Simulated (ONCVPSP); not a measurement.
**An ONCV potential for F, from input to tests**

Do these settings give a usable potential? It is generated, then checked for transferability, scattering, ghosts and hardness.

Method: ONCVPSP 4.0.1.1 (patched build), PBE, scalar-relativistic.

### Step 1. The atom and the settings

The settings as typed:

* element: fluorine (F, Z = 9)
* type: optimised norm-conserving Vanderbilt (ONCV)
* frozen core: [He]
* valence charge: 7
* reference configuration: 2s2 2p3 (charge +2)
* partial waves: 2s: rc 0.75 bohr, ncon 3, nbas 7, qcut 10 1/bohr, 1 projector; 2p: rc 1.10 bohr, ncon 3, nbas 7, qcut 14.9 1/bohr, 2 projectors, debl 3.2 Ha; d scattering state at 0.02 Ha: rc 0.85 bohr, ncon 3, nbas 6, qcut 9.8 1/bohr, 1 projector
* local potential: polynomial inside 0.60 bohr (lpopt 1, dvloc0 6 Ha)
* core correction: not asked for

### Step 2. The generation run

The input, F.dat:

```
# ATOM AND REFERENCE CONFIGURATION
# atsym  z   nc   nv     iexc    psfile
  F 9.00    1    2        4      upf
#
#   n    l    f
    1    0    2.00
    2    0    2.00
    2    1    3.00
#
# PSEUDOPOTENTIAL AND OPTIMIZATION
# lmax
    2
#
#   l,   rc,      ep,       ncon, nbas, qcut
    0    0.75    0.00    3    7   10.00
    1    1.10    0.00    3    7   14.90
    2    0.85    0.02    3    6    9.80
#
# LOCAL POTENTIAL
# lloc, lpopt,  rc(5),   dvloc0
    4    1    0.60    6.00
#
# VANDERBILT-KLEINMAN-BYLANDER PROJECTORs
# l, nproj, debl
    0    1    2.80
    1    2    3.20
    2    1    1.40
#
# MODEL CORE CHARGE
# icmod, fcfact, rcfact
    0    0.00    0.00
#
# LOG DERIVATIVE ANALYSIS
# epsh1, epsh2, depsh
   -4.00    5.00    0.02
#
# OUTPUT GRID
# rlmax, drl
    6.00    0.01
#
# TEST CONFIGURATIONS
# ncnf
    4
# nvcnf
#   n    l    f
    2
    2    0    2.00
    2    1    5.00
#
    2
    2    0    2.00
    2    1    4.00
#
    2
    2    0    2.00
    2    1    2.00
#
    2
    2    0    1.00
    2    1    6.00
#
```

Run with:

```
$ oncvpsp.x < F.dat > F.out
```

The output, F.out (without the consistency checks and plot data):

```text
ONCVPSP  (Optimized Norm-Conservinng Vanderbilt PSeudopotential)
scalar-relativistic version 4.0.1.1, modified

#   n    l    f        energy (Ha)
    1    0    2.00    -2.6101457E+01
    2    0    2.00    -2.4986589E+00
    2    1    3.00    -1.8008314E+00

Reference configufation results
  iterations    22
  all-electron total energy (Ha)   -9.76211871D+01

Begin loop to  construct optimized pseudo wave functions
and semi-local pseudopoentials for all angular momenta

Calculating optimized projector #   1

 for l=   0

    Fraction of norm inside rc  0.376662
    Optimizing pswf for qcut=  10.02 a_B^-1,  ecut=  50.19 Ha
    Residual kinetic energy error=  6.79D-04 Ha

    Energy error per electron        Cutoff
         Ha          eV             Ha
         0.01000     0.27211       34.29
         0.00100     0.02721       47.74
         0.00010     0.00272      209.78
         0.00001     0.00027      353.82

   Wellstate for l =  1  n =  4
     eigenvalue =   1.3992
     asymptotic potential =   1.8992
     half-point radius =  2.6391

Calculating optimized projector #   1

 for l=   1

    Fraction of norm inside rc  0.729192
    Optimizing pswf for qcut=  14.92 a_B^-1,  ecut= 111.26 Ha
    Residual kinetic energy error=  5.16D-09 Ha

    Energy error per electron        Cutoff
         Ha          eV             Ha
         0.01000     0.27211       48.96
         0.00100     0.02721       64.00
         0.00010     0.00272       76.80
         0.00001     0.00027       87.61

Calculating optimized projector #   2

 for l=   1

    Fraction of norm inside rc  0.045935
    Optimizing pswf for qcut=  14.92 a_B^-1,  ecut= 111.26 Ha
    Residual kinetic energy error=  8.28D-09 Ha

    Energy error per electron        Cutoff
         Ha          eV             Ha
         0.01000     0.27211       40.57
         0.00100     0.02721       58.38
         0.00010     0.00272       73.31
         0.00001     0.00027       86.00

   Wellstate for l =  2  n =  3
     eigenvalue =   0.0200
     asymptotic potential =   0.5200
     half-point radius =  2.4620

Calculating optimized projector #   1

 for l=   2

    Fraction of norm inside rc  0.012414
    Optimizing pswf for qcut=   9.82 a_B^-1,  ecut=  48.20 Ha
    Residual kinetic energy error=  2.55D-05 Ha

    Energy error per electron        Cutoff
         Ha          eV             Ha
         0.01000     0.27211       10.49
         0.00100     0.02721       23.83
         0.00010     0.00272       39.14
         0.00001     0.00027       72.69

Construct Vanderbilt / Kleinmman-Bylander projectors

B matrix Hermiticity error, ll=   1
   1   2   -1.6275E-04

  Orthonormal projector coefficients -7.6962E+00 -1.0797E+00

Pseudoatom total energy  -21.952728

Diagnostic tests using Vanderbilt-Kleinman-Bylander pseudopotentials
  1 or more projectors used as specified by nproj input data

   l    rcore       rmatch      e in        delta e   norm test  slope test

   0   0.7525286   0.7753770  -2.4986589   0.0000619   1.0000127   1.0007537

   1   1.1035545   1.1370608  -1.8008314  -0.0000154   1.0000615   1.0000840
   1   1.1035545   1.1370608   1.3991686   0.0000205   1.0001945   1.0001945

   2   0.8532584   0.8791652   0.0200000  -0.0000842   1.0000084   1.0000084

 Testing for bound ghosts
   n   l    E NL Schr. Eq   E Basis Diag.   E Cutoff

   1   0       -2.498597       -2.457560    220.71

   2   1       -1.800847       -1.798544    182.35

   3   2       -0.281757        0.643422    163.43

 Testing for highly-localized positive-energy ghosts
       l    <radius>/rc     E Basis Diag.   E Cutoff

Test configuration 0

   n   l     f        eae           eps        diff
   1   0  2.0000  -26.10145694
   2   0  2.0000   -2.49865894   -2.49859703    6.19D-05
   2   1  3.0000   -1.80083139   -1.80084680   -1.54D-05

    Total energies and differences
      AE_ref= -9.76211871D+01  AE_tst= -9.76211871D+01  dif=  0.00D+00
      PS_ref= -2.19527285D+01  PS_tst= -2.19527285D+01  dif=  0.00D+00
      PSP excitation error=  0.00D+00

Test configuration 1

   n   l     f        eae           eps        diff
   1   0  2.0000  -24.37853201
   2   0  2.0000   -1.09878951   -1.09734196    1.45D-03
   2   1  5.0000   -0.40834358   -0.40924932   -9.06D-04

    Total energies and differences
      AE_ref= -9.76211871D+01  AE_tst= -9.97443626D+01  dif= -2.12D+00
      PS_ref= -2.19527285D+01  PS_tst= -2.40782438D+01  dif= -2.13D+00
      PSP excitation error=  2.34D-03

Test configuration 2

   n   l     f        eae           eps        diff
   1   0  2.0000  -25.14104769
   2   0  2.0000   -1.74146106   -1.74102906    4.32D-04
   2   1  4.0000   -1.04032161   -1.04175318   -1.43D-03

    Total energies and differences
      AE_ref= -9.76211871D+01  AE_tst= -9.90317940D+01  dif= -1.41D+00
      PS_ref= -2.19527285D+01  PS_tst= -2.33643755D+01  dif= -1.41D+00
      PSP excitation error=  1.04D-03

Test configuration 3

   n   l     f        eae           eps        diff
   1   0  2.0000  -27.24451375
   2   0  2.0000   -3.35182559   -3.35022346    1.60D-03
   2   1  2.0000   -2.67390524   -2.66792753    5.98D-03

    Total energies and differences
      AE_ref= -9.76211871D+01  AE_tst= -9.53928083D+01  dif=  2.23D+00
      PS_ref= -2.19527285D+01  PS_tst= -1.97267083D+01  dif=  2.23D+00
      PSP excitation error=  2.36D-03

Test configuration 4

   n   l     f        eae           eps        diff
   1   0  2.0000  -24.40167746
   2   0  1.0000   -1.11640207   -1.11405170    2.35D-03
   2   1  6.0000   -0.42409330   -0.42504863   -9.55D-04

    Total energies and differences
      AE_ref= -9.76211871D+01  AE_tst= -9.90529817D+01  dif= -1.43D+00
      PS_ref= -2.19527285D+01  PS_tst= -2.33896892D+01  dif= -1.44D+00
      PSP excitation error=  5.17D-03
```

Wall time 2.8 s (1 thread of Neoverse-N1, shared host).

All-electron and pseudo partial waves u(r) = r·R(r), from the program's wave files:

```tsv
r (bohr)	2p AE	2p PS
0.055	0.0601	0.0290
0.110	0.1896	0.1110
0.165	0.3420	0.2352
0.220	0.4921	0.3855
0.275	0.6271	0.5437
0.330	0.7416	0.6932
0.385	0.8343	0.8213
0.440	0.9059	0.9207
0.495	0.9577	0.9890
0.550	0.9913	1.0283
0.605	1.0093	1.0439
0.660	1.0138	1.0413
0.715	1.0071	1.0262
0.770	0.9913	1.0029
0.825	0.9683	0.9743
0.880	0.9396	0.9422
0.935	0.9067	0.9076
0.990	0.8707	0.8709
1.045	0.8327	0.8327
1.100	0.7934	0.7933
1.155	0.7535	0.7534
1.210	0.7135	0.7135
1.265	0.6740	0.6739
1.320	0.6351	0.6351
1.375	0.5973	0.5973
1.430	0.5607	0.5607
```

### Step 3. The configuration tests of the same run

Energies count from the reference configuration 2s2 2p3; the error is all-electron less pseudo.

| valence configuration | charge | ΔE all-electron (eV) | error AE − PS (meV) |
| --- | --- | --- | --- |
| 2s2 2p5 | 0 | -57.775 | +64 |
| 2s2 2p4 | +1 | -38.385 | +28 |
| 2s2 2p2 | +3 | 60.637 | +64 |
| 2s1 2p6 | 0 | -38.961 | +141 |

### Step 4. Scattering by logarithmic derivatives

Taken from the files of the generation run. The phase is arctan(r·R′/R) of the radial function R, unwrapped, with energies in Ha. A pole is an energy at which the radial function vanishes at the test radius. The pseudo phase is shifted by a multiple of π to meet the all-electron one at the reference energy. Levels narrower than the energy grid can be missing from the poles. The last column is the largest difference on the grid between −0.5 and +0.5 Ha.

| channel | radius (bohr) | reference (Ha) | poles AE | poles PS | window around the reference with phases within 0.05 rad (Ha) | largest difference near zero (rad) |
| --- | --- | --- | --- | --- | --- | --- |
| s | 0.76 | -2.50 | none | none | the whole range | 0.005 |
| p | 1.12 | -1.80 | -0.22 | -0.22 | the whole range | 0.000 |
| d | 0.86 | 0.02 | none | none | the whole range | 0.000 |

Phases (rad) along the scan:

```tsv
E (Ha)	s AE	s PS	p AE	p PS
-3.98	-0.405	-0.408	0.695	0.695
-3.50	-0.561	-0.563	0.427	0.427
-3.02	-0.701	-0.701	-0.006	-0.006
-2.54	-0.821	-0.821	-0.540	-0.540
-2.06	-0.924	-0.924	-0.958	-0.958
-1.58	-1.011	-1.012	-1.218	-1.218
-1.10	-1.085	-1.086	-1.382	-1.382
-0.62	-1.148	-1.150	-1.496	-1.496
-0.14	-1.202	-1.206	-1.584	-1.584
0.34	-1.249	-1.254	-1.659	-1.659
0.82	-1.290	-1.296	-1.729	-1.729
1.30	-1.326	-1.333	-1.801	-1.801
1.78	-1.358	-1.367	-1.882	-1.882
2.26	-1.387	-1.398	-1.982	-1.981
2.74	-1.413	-1.426	-2.115	-2.115
3.22	-1.436	-1.452	-2.309	-2.309
3.70	-1.458	-1.476	-2.607	-2.605
4.18	-1.478	-1.499	-3.031	-3.029
4.66	-1.497	-1.520	-3.492	-3.488
```

### Step 5. Plane-wave cutoff and ghosts

From the same output: the cutoffs (Ha) at which the residual kinetic energy of the hardest occupied pseudo-wave falls to 1 and 0.1 mHa per electron are 64 Ha and 210 Ha.

The program's own ghost test: no bound ghost flagged; no localised positive-energy state flagged.

Cutoff (Ha) at which the first wave of each channel reaches a given error (Ha per electron):

```tsv
error	s	p	d
1.0e-02	34.3	49.0	10.5
3.2e-03	41.1	56.8	16.4
1.0e-03	47.7	64.0	23.8
3.2e-04	78.9	70.7	31.6
1.0e-04	209.8	76.8	39.1
3.2e-05	251.2	82.3	46.7
1.0e-05	353.8	87.6	72.7
```

### Step 6. Results

| quantity | value |
| --- | --- |
| cutoffs for 1 and 0.1 mHa per electron, occupied waves | 64 Ha and 210 Ha |
| bound ghosts | none found |
| GHOST(+) flags | none at low energy |
| largest test error (AE − PS) | +141 meV, for 2s1 2p6 |
| largest phase difference near zero energy, channels read | 0.005 rad |

**Reading.** The worst unpolarised test, 2s1 2p6, is off by 141 meV on 39.0 eV; by total energies transferability rates as poor. It counts as hard, with 64 Ha needed at the looser tolerance. The tighter tolerance needs 210 Ha, and converged work needs a cutoff nearer that. At the looser tolerance the 2p wave is the slowest; 2s needs 48 Ha. The program's ghost test flags no bound state. Near zero energy the phases of the channels with partial waves agree within 0.005 rad. All of this concerns the isolated atom, not yet a solid.
